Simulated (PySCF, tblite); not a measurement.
# C₇H₈Se: geometry, infrared bands and NMR shifts

Aim: predict the infrared bands and NMR shifts of C₇H₈Se (`C#C[C@@H](C#CC)[Se]C`).

Programs: tblite 0.8.0 and PySCF 2.14.0, with density-fitted response routines of our own. Each step states its level of theory. These are calculated values for one molecule in the gas phase, unless marked as measured. Atoms are numbered from 0 throughout.

## 1. The molecule as given

16 atoms, charge 0, multiplicity 1; geometry from: force field or distance geometry start.

Bonds of the start (Å): C0–C1 1.20, C1–C2 1.47, C2–C3 1.45, C3–C4 1.22, C4–C5 1.45, C2–Se6 1.96, Se6–C7 1.94, C0–H8 1.06, C2–H9 1.11, C5–H10 1.11, C5–H11 1.11, C5–H12 1.11, C7–H13 1.12, C7–H14 1.10, C7–H15 1.10.

## 2. Geometry optimisation with GFN2-xTB

Job settings and geometry (Å):

```
{"job": {"kind": "relax", "xc": "GFN2-xTB", "basis": "xTB"}, "charge": 0, "multiplicity": 1}
C     -0.635400     3.377600     0.580400
C     -0.588600     2.293900     0.061500
C     -0.501500     0.961700    -0.546500
C      0.490800     0.163700     0.139800
C      1.314300    -0.514500     0.728200
C      2.308800    -1.326200     1.412400
Se    -2.257100     0.107800    -0.433400
C     -1.785800    -1.267700    -1.724000
H     -0.691900     4.334600     1.030200
H     -0.220800     1.081800    -1.609000
H      3.322200    -1.075300     1.033300
H      2.262300    -1.122700     2.505800
H      2.102300    -2.398900     1.242600
H     -2.661300    -1.939700    -1.883000
H     -0.941600    -1.865600    -1.352300
H     -1.524400    -0.801500    -2.684200
```

Launch:

```sh
$ OMP_NUM_THREADS=1 python probes_run.py task.json out
```

One launch serves the whole session: the jobs run in the order shown.

The log of the run:

```text
step      E/eV     max force
  0    -601.04657    1.998
  1    -601.03798    4.906
  2    -601.14288    0.420
  3    -601.15157    0.212
  4    -601.15622    0.286
  5    -601.15611    0.714
  6    -601.15901    0.121
  7    -601.16047    0.172
  8    -601.16200    0.211
  9    -601.16247    0.109
 10    -601.16281    0.060
 11    -601.16312    0.116
 12    -601.16348    0.123
 13    -601.16371    0.063
 14    -601.16387    0.044
 15    -601.16408    0.087
 16    -601.16440    0.146
 17    -601.16477    0.143
 18    -601.16506    0.075
 19    -601.16524    0.036
 20    -601.16542    0.095
 21    -601.16567    0.133
 22    -601.16593    0.107
 23    -601.16608    0.040
 24    -601.16614    0.027
 25    -601.16620    0.053
 26    -601.16629    0.069
 27    -601.16641    0.058
 28    -601.16653    0.027
 29    -601.16664    0.027
 30    -601.16674    0.054
 31    -601.16687    0.063
 32    -601.16708    0.048
 33    -601.16735    0.047
 34    -601.16762    0.048
 35    -601.16787    0.064
 36    -601.16808    0.048
 37    -601.16826    0.033
 38    -601.16844    0.041
 39    -601.16859    0.048
 40    -601.16870    0.038
 41    -601.16881    0.022
 42    -601.16893    0.030
 43    -601.16906    0.050
 44    -601.16922    0.057
 45    -601.16941    0.041
 46    -601.16962    0.032
 47    -601.16983    0.029
 48    -601.16999    0.033
 49    -601.17008    0.026
 50    -601.17018    0.027
 51    -601.17029    0.028
 52    -601.17038    0.034
 53    -601.17044    0.030
 54    -601.17052    0.024
 55    -601.17062    0.025
 56    -601.17072    0.032
 57    -601.17080    0.032
 58    -601.17086    0.023
 59    -601.17093    0.022
 60    -601.17104    0.043
 61    -601.17120    0.061
 62    -601.17133    0.050
 63    -601.17141    0.019
 64    -601.17147    0.020
 65    -601.17156    0.051
 66    -601.17167    0.066
 67    -601.17179    0.051
 68    -601.17190    0.023
 69    -601.17201    0.030
 70    -601.17211    0.057
 71    -601.17220    0.053
 72    -601.17226    0.022
 73    -601.17230    0.015
 74    -601.17233    0.033
 75    -601.17237    0.037
 76    -601.17239    0.021
 77    -601.17241    0.012
 78    -601.17243    0.022
 79    -601.17246    0.035
 80    -601.17248    0.031
 81    -601.17250    0.013
 82    -601.17252    0.018
 83    -601.17254    0.035
 84    -601.17258    0.053
 85    -601.17265    0.063
 86    -601.17271    0.042
 87    -601.17274    0.011
 88    -601.17276    0.016
 89    -601.17278    0.030
 90    -601.17281    0.040
 91    -601.17286    0.034
 92    -601.17290    0.019
 93    -601.17295    0.029
 94    -601.17300    0.047
 95    -601.17306    0.053
 96    -601.17311    0.034
 97    -601.17313    0.012
 98    -601.17314    0.007
```

The steps of the relaxation: (not every step is listed) (the energy doesn't fall at every step)

| step | energy from step 0 (eV) | largest force (eV/Å) |
| --- | --- | --- |
| 0 | 0.0000 | 1.9983 |
| 1 | 0.0086 | 4.9059 |
| 2 | -0.0963 | 0.4202 |
| 3 | -0.1050 | 0.2117 |
| 4 | -0.1096 | 0.2857 |
| 5 | -0.1095 | 0.7140 |
| 6 | -0.1124 | 0.1209 |
| 7 | -0.1139 | 0.1718 |
| 8 | -0.1154 | 0.2113 |
| 16 | -0.1178 | 0.1457 |
| 24 | -0.1196 | 0.0267 |
| 32 | -0.1205 | 0.0477 |
| 40 | -0.1221 | 0.0381 |
| 48 | -0.1234 | 0.0334 |
| 56 | -0.1241 | 0.0316 |
| 64 | -0.1249 | 0.0198 |
| 72 | -0.1257 | 0.0219 |
| 80 | -0.1259 | 0.0313 |
| 88 | -0.1262 | 0.0163 |
| 93 | -0.1264 | 0.0290 |
| 94 | -0.1264 | 0.0470 |
| 95 | -0.1265 | 0.0532 |
| 96 | -0.1265 | 0.0337 |
| 97 | -0.1266 | 0.0123 |
| 98 | -0.1266 | 0.0067 |

Distances of close pairs at the start and the end, largest changes first:

```
  bond  before (Å)  after (Å)  change (Å)
C2–Se6       1.956      2.038      +0.083
C7–H13       1.115      1.086      -0.029
 C1–C2       1.467      1.442      -0.025
C5–H11       1.113      1.090      -0.024
C5–H10       1.111      1.090      -0.021
 C3–C4       1.218      1.200      -0.018
C5–H12       1.106      1.090      -0.015
C7–H14       1.099      1.088      -0.011
```

The end geometry stands in the next job.

## 3. Infrared spectrum with GFN2-xTB

Job settings and geometry (Å):

```
{"job": {"kind": "ir", "xc": "GFN2-xTB", "basis": "xTB"}, "charge": 0, "multiplicity": 1}
C     -0.648020     3.416159     0.664193
C     -0.564187     2.370702     0.085861
C     -0.448870     1.098971    -0.583151
C      0.497850     0.236912     0.078561
C      1.257700    -0.496738     0.648855
C      2.202080    -1.359456     1.321272
Se    -2.279499     0.203482    -0.628764
C     -1.686772    -1.360912    -1.639167
H     -0.717367     4.340767     1.154356
H     -0.188496     1.236976    -1.640487
H      3.211390    -1.158863     0.962012
H      2.166298    -1.181729     2.395653
H      1.959296    -2.404306     1.127435
H     -2.523333    -2.052211    -1.683593
H     -0.849034    -1.816760    -1.115886
H     -1.396635    -1.064049    -2.645224
```

The log of the run:

```text
mode    cm-1     km/mol
  1     -26.4      0.01
  2      43.3      2.69
  3      67.6      0.23
  4      98.2      0.20
  5     108.5      1.25
  6     129.4      0.43
  7     180.7      1.61
  8     235.8      1.20
  9     248.5      3.00
 10     288.0      0.08
 11     324.5      0.55
 12     355.6      1.22
 13     470.4      0.77
 14     555.0      5.49
 15     571.2     24.77
 16     645.6     16.11
 17     671.7     14.86
 18     799.0     20.33
 19     867.6     23.32
 20     883.4      7.55
 21     998.2      2.10
 22    1022.1     13.18
 23    1026.5      5.85
 24    1062.8     21.35
 25    1167.6      7.87
 26    1249.8      7.79
 27    1281.8     11.38
 28    1390.3      2.69
 29    1433.0      5.42
 30    1434.6      4.80
 31    1452.9      5.41
 32    1454.1      6.53
 33    2273.1      3.44
 34    2390.5     37.56
 35    2862.3     17.13
 36    2994.0     10.47
 37    3000.1     21.18
 38    3003.6     24.79
 39    3006.0      8.31
 40    3011.4     25.99
 41    3035.4      9.21
 42    3398.1      7.00
```

Hardware: 1 thread of Arm Neoverse N1, shared host.

Which atoms move in the most intense modes:

```
cm⁻¹  km/mol                                  atoms
 571    24.8                      C7 72 %, Se6 15 %
 799    20.3                       C2 49 %, C5 25 %
 868    23.3  H13 48 %, H14 21 %, C7 15 %, H15 13 %
1063    21.4                                H9 84 %
2390    37.6                       C4 50 %, C3 48 %
3000    21.2                     H12 58 %, H10 32 %
3004    24.8           H10 46 %, H11 24 %, H12 22 %
3011    26.0           H11 69 %, H10 15 %, H12 13 %
```

## 4. NMR shieldings: PBE0/pcSseg-1

Same as in step 3 but for these lines:

```diff
@@ -1,2 +1,2 @@
-{"job": {"kind": "ir", "xc": "GFN2-xTB", "basis": "xTB"}, "charge": 0, "multiplicity": 1}
+{"job": {"kind": "nmr", "xc": "PBE0", "basis": "pcSseg-1"}, "charge": 0, "multiplicity": 1}
 C     -0.648020     3.416159     0.664193
```

Level: GIAO PBE0/pcSseg-1 NMR shielding, non-relativistic, gas phase.

The log of the run:

```text
coarse grid: 63368 points
cycle   1  E = -2671.9954073005  dE = -6.075e-03  |g| = 7.926e-01  |ddm| = 4.385e+00
cycle   2  E = -2671.9984763180  dE = -3.069e-03  |g| = 5.932e-01  |ddm| = 1.232e+00
cycle   3  E = -2672.0436899847  dE = -4.521e-02  |g| = 2.375e-01  |ddm| = 6.854e-01
cycle   4  E = -2672.0543775938  dE = -1.069e-02  |g| = 1.200e-01  |ddm| = 2.705e-01
cycle   5  E = -2672.0577872956  dE = -3.410e-03  |g| = 1.685e-02  |ddm| = 1.028e-01
cycle   6  E = -2672.0578601504  dE = -7.285e-05  |g| = 5.544e-03  |ddm| = 2.815e-02
cycle   7  E = -2672.0578670438  dE = -6.893e-06  |g| = 1.837e-03  |ddm| = 6.636e-03
final grid: 134512 points
cycle   8  E = -2672.0578899670  dE =  1.947e-06  |g| = 3.436e-03  |ddm| = 7.509e-03
cycle   9  E = -2672.0578813058  dE =  8.661e-06  |g| = 6.882e-03  |ddm| = 7.879e-03
cycle  10  E = -2672.0578928441  dE = -1.154e-05  |g| = 3.562e-04  |ddm| = 5.111e-03
cycle  11  E = -2672.0578928713  dE = -2.723e-08  |g| = 1.046e-04  |ddm| = 4.459e-04
cycle  12  E = -2672.0578928739  dE = -2.588e-09  |g| = 2.930e-05  |ddm| = 1.085e-04
cycle  13  E = -2672.0578928741  dE = -1.764e-10  |g| = 1.804e-06  |ddm| = 2.276e-05
converged SCF energy = -2672.0578928741

GIAO shielding tensors (ppm)
atom      isotropic    diamagn.    paramagn.     s11        s22        s33       span
  0 C      106.759     257.536    -150.776     39.570     42.978    237.729    198.159
  1 C      103.403     257.234    -153.830      0.388      8.334    301.488    301.099
  2 C      159.798     242.171     -82.373    137.999    168.302    173.095     35.095
  3 C      105.153     265.349    -160.195      9.778     26.007    279.675    269.897
  4 C       97.700     266.275    -168.574     19.809     25.347    247.945    228.135
  5 C      181.994     253.366     -71.371    174.372    174.920    196.691     22.319
  6 Se    1280.355    2997.266   -1716.911    564.164   1223.748   2053.151   1488.986
  7 C      169.518     247.880     -78.361    149.634    171.699    187.223     37.589
  8 H       29.840      34.164      -4.324     24.792     24.913     39.815     15.024
  9 H       27.418      27.540      -0.122     23.643     25.424     33.186      9.542
 10 H       29.588      27.822       1.766     24.270     27.614     36.881     12.610
 11 H       29.587      28.617       0.970     24.258     27.893     36.609     12.351
 12 H       29.618      29.523       0.096     23.988     28.525     36.342     12.354
 13 H       29.958      28.096       1.862     24.601     26.287     38.988     14.387
 14 H       29.163      31.017      -1.854     23.006     28.747     35.734     12.728
 15 H       29.421      28.855       0.566     23.735     26.704     37.824     14.089
```

It took 53 s on 1 thread of Arm Neoverse N1, shared host; peak memory 0.93 GiB.

The references, computed at this level on geometries of the same kind, shield at (ppm): 1H TMS 31.72, 13C TMS 186.9, 77Se Me2Se 1758. Their shielding less the atom's gives the shift. The references are single molecules in the gas phase. Atoms listed in one row are averaged.

```csv
atoms,environment,σ (ppm),δ (ppm)
C4,alkyne carbon,97.7,89.2
C1,alkyne carbon,103.4,83.5
C3,alkyne carbon,105.2,81.8
C0,terminal alkyne carbon,106.8,80.2
C2,propargylic sp3 CH bonded to Se,159.8,27.1
C7,methyl carbon bonded to Se,169.5,17.4
C5,propargylic methyl carbon,182.0,4.9
H9,hydrogen on a propargylic sp3 CH bonded to Se,27.42,4.30
"H13, H14, H15",hydrogen on a methyl carbon bonded to Se,29.51,2.20
"H10, H11, H12",hydrogen on a propargylic methyl carbon,29.60,2.12
H8,hydrogen on a terminal alkyne carbon,29.84,1.88
Se6,selenium bonded to 2 C,1280,478
```

Charges from the same density, by scheme (e):

```csv
atoms,Mulliken,IAO,Hirshfeld,ESP fit
C0,-0.37,-0.23,-0.11,-0.37
C1,0.38,-0.02,-0.05,0.16
C2,-0.46,-0.22,-0.02,-0.56
C3,0.17,-0.07,-0.07,0.01
C4,-0.29,-0.03,-0.04,0.08
C5,-0.18,-0.44,-0.09,-0.56
Se6,-0.04,0.15,0.04,0.03
C7,-0.35,-0.54,-0.14,-0.65
```

Mayer bond orders: C0–C1 2.48, C1–C2 1.01, C2–C3 0.93, C3–C4 2.59, C4–C5 1.23, C2–Se6 1.02, Se6–C7 1.03.

## 5. Results

| quantity | value |
| --- | --- |
| strongest single infrared mode (GFN2-xTB) | 2390 cm⁻¹, 38 km/mol |
| zero-point energy (GFN2-xTB) | 73.6 kcal/mol |
| 13C shifts against TMS (PBE0/pcSseg-1) | 89.2, 83.5, 81.8, 80.2, 27.1, 17.4, 4.9 ppm |
| 1H shifts against TMS (PBE0/pcSseg-1, means over atoms taken as alike) | 4.30, 2.20, 2.12, 1.88 ppm |
| 77Se shifts against Me2Se (PBE0/pcSseg-1) | 478 ppm |

The optimisation took 98 steps and gained 0.127 eV; among the close pairs (by a distance rule), C2–Se6 changed most, from 1.956 to 2.038 Å. The lowest mode is imaginary (26i cm⁻¹), so the xTB geometry is not a minimum. The strongest single mode, at 2390 cm⁻¹, moves mainly C4 and C3. GFN2-xTB is a fitted tight-binding method: band positions and strengths are rough. Its intensities can rank the bands wrongly. At PBE0/pcSseg-1: The largest span, 1489 ppm, is at Se6, where the paramagnetic term is -1717 ppm. Spin-orbit coupling is left out, which matters for shieldings and couplings at and beside the heavy atoms.
